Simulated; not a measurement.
# C2H4BFS: ladder of methods at one geometry, by script

Wanted for C2H4BFS: a ladder of methods at one geometry. SMILES: CC1SB1F.

Computed with the Python package of the program. The levels of theory stand in the script.

## (1) The structure

Bond lengths: C1–C2 1.539 Å, C2–S3 1.697 Å, C2–B4 1.620 Å, S3–B4 1.948 Å, B4–F5 1.443 Å, C1–H6 1.064 Å, C1–H7 1.094 Å, C1–H8 1.144 Å, C2–H9 1.139 Å. Angles (14 of 16 angles, heavy atoms first): C1–C2–S3 111.0°, C1–C2–B4 114.9°, S3–C2–B4 71.9°, C2–S3–B4 52.2°, C2–B4–S3 55.9°, C2–B4–F5 138.7°, S3–B4–F5 151.1°, C1–C2–H9 120.4°, S3–C2–H9 112.7°, B4–C2–H9 115.8°, C2–C1–H6 109.5°, C2–C1–H7 112.4°, C2–C1–H8 104.6°, H6–C1–H7 114.2°.

The script reads c2h4bfs.xyz:

```xyz
9

C    -0.38170   -0.96220   -0.32130
C    -0.10700    0.21160    0.63510
S     1.48420    0.15870    1.22240
B     0.71230    1.44680   -0.01860
F     0.75080    2.18830   -1.25610
H    -0.64200   -1.82640    0.24160
H     0.43280   -1.11910   -1.03420
H    -1.29650   -0.63420   -0.92540
H    -0.86440    0.49020    1.43930
```

## (2) The code

The input, methods_c2h4bfs.py:

```python
from pathlib import Path
import argparse
import logging
import sys

import dft as az
import numpy as np

logging.basicConfig(stream=sys.stdout, format="%(levelname)s %(message)s")
logger = logging.getLogger("run")
logger.setLevel(logging.INFO)

parser = argparse.ArgumentParser(description="C2H4BFS at several levels of theory.")
parser.add_argument("--basis-set", required=True, help="Gaussian basis set")
args = parser.parse_args()

system = az.Crystal.molecule_from_extxyz("c2h4bfs.xyz")

calc = system.calculation().basis(gaussian=args.basis_set)

logger.info("functional    E (Ha)        dipole (D)   HOMO (eV)  LUMO (eV)")
for name in ["b3lyp", "r2scan", "pbe0", "pbe", "lda"]:
    r = calc.functional(name).forces().orbitals().run(threads=1, pin="off", runs_dir="runs").report
    lines = Path(r["orbitals_path"]).read_text().splitlines()
    field_of = lambda key: [line.split("=")[1].strip() for line in lines if line.startswith(key)]
    orbitals = [(27.211386 * float(e), s, float(n)) for e, s, n in zip(field_of("Ene="), field_of("Spin="), field_of("Occup="))]
    homo = max(e for e, _, n in orbitals if n > 0.5)
    lumo = min(e for e, _, n in orbitals if n < 0.5)
    dipole = 4.803205 * np.linalg.norm(r["charge_distribution"]["dipole_moment_e_ang"])
    logger.info(f"{name:10s} {r['free_energy_ev'] / 27.211386246:14.6f} {dipole:9.3f} {homo:11.3f} {lumo:10.3f}")
```

## (3) The run

Run with:

```bash
> python methods_c2h4bfs.py --basis-set cc-pVDZ
```

What it wrote:

```text
INFO functional    E (Ha)        dipole (D)   HOMO (eV)  LUMO (eV)
INFO b3lyp         -601.519520     1.285      -6.772     -2.286
INFO r2scan        -601.372188     1.343      -6.117     -2.795
INFO pbe0          -601.141030     1.355      -7.047     -2.113
INFO pbe           -601.093520     1.231      -5.855     -3.003
INFO lda           -598.474751     1.270      -5.957     -3.189
```

Run time: 17 s. Hardware: 1 thread of Arm Neoverse V2, shared host; peak memory 0.26 GiB.

## (4) What each run gave

One row for each of the 5 runs:

```csv
run,functional,energy (eV),SCF cycles,CPU time (s)
1,b3lyp,-16368.1800,19,3.5
2,r2scan,-16364.1709,19,5.3
3,pbe0,-16357.8808,19,3.4
4,pbe,-16356.5879,19,2.5
5,lda,-16285.3276,19,1.6
```

Totals hang on method, basis and potentials, so only like runs compare.

The fields below are those of run 1.

## (5) The molecule's orbitals and density

The fields below are evaluated on a grid from the run's orbitals.

Frontier orbitals at B3LYP/cc-pVDZ, with the share of their density that lies nearest to each atom:

```
orbital  energy (eV)                    lies on
 HOMO-1        -7.01  S3 33 %; B4 29 %; C2 21 %
   HOMO        -6.77    S3 71 %; B4 7 %; H9 7 %
   LUMO        -2.29  B4 62 %; S3 17 %; F5 12 %
```

ELF in a plane through or near 5 of the atoms.

Values, 10 rows by 14 columns:
```
0.00 0.00 0.00 0.00 0.00 0.00 0.00 0.00 0.00 0.00 0.00 0.00 0.00 0.00
0.00 0.00 0.00 0.00 0.16 0.30 0.13 0.01 0.00 0.00 0.00 0.00 0.00 0.00
0.00 0.00 0.00 0.13 0.52 0.59 0.27 0.04 0.01 0.00 0.00 0.00 0.00 0.00
0.00 0.00 0.04 0.42 0.56 0.40 0.56 0.51 0.08 0.08 0.45 0.04 0.00 0.00
0.00 0.00 0.05 0.33 0.44 0.52 0.47 0.41 0.57 0.96 0.99 0.69 0.00 0.00
0.00 0.00 0.05 0.35 0.24 0.22 0.72 0.82 0.32 0.89 0.95 0.47 0.00 0.00
0.00 0.01 0.45 0.85 0.79 0.33 0.05 0.25 0.71 0.51 0.10 0.02 0.00 0.00
0.00 0.00 0.24 0.73 0.80 0.31 0.00 0.03 0.15 0.14 0.03 0.00 0.00 0.00
0.00 0.00 0.01 0.09 0.15 0.02 0.00 0.00 0.01 0.01 0.00 0.00 0.00 0.00
0.00 0.00 0.00 0.00 0.00 0.00 0.00 0.00 0.00 0.00 0.00 0.00 0.00 0.00
```
The map spans 9.8 Å across and 7.9 Å up, centred on the molecule. Atoms in the plane (x, y in Å): C1 (1.0, -0.3), C2 (-0.1, 0.6), B4 (-1.6, 0.0), F5 (-2.3, -1.3), H6 (1.9, 0.3).

On the surface of density 0.002 e/bohr³ the electrostatic potential runs from -0.60 V near S3 to 1.94 V near B4.

## (6) Results

| quantity | value |
| --- | --- |
| runs compared | 5 |
| HOMO-LUMO gap of the mean field (B3LYP/cc-pVDZ) | 4.49 eV |

**Reading.** All 5 runs converged. The geometry is a force-field or estimated start, not a minimum of this method, and the basis set is short of its limit. A lower total doesn't mark the better method: functionals have no common bound, and MP2 and coupled cluster aren't variational. b3lyp holds the VWN-RPA fit, as in Gaussian; the form of ORCA and Turbomole is b3lyp5. Levels such as HOMO and LUMO are orbital energies: with these approximate functionals they aren't the ionisation energy and electron affinity, and their gap isn't the fundamental gap.
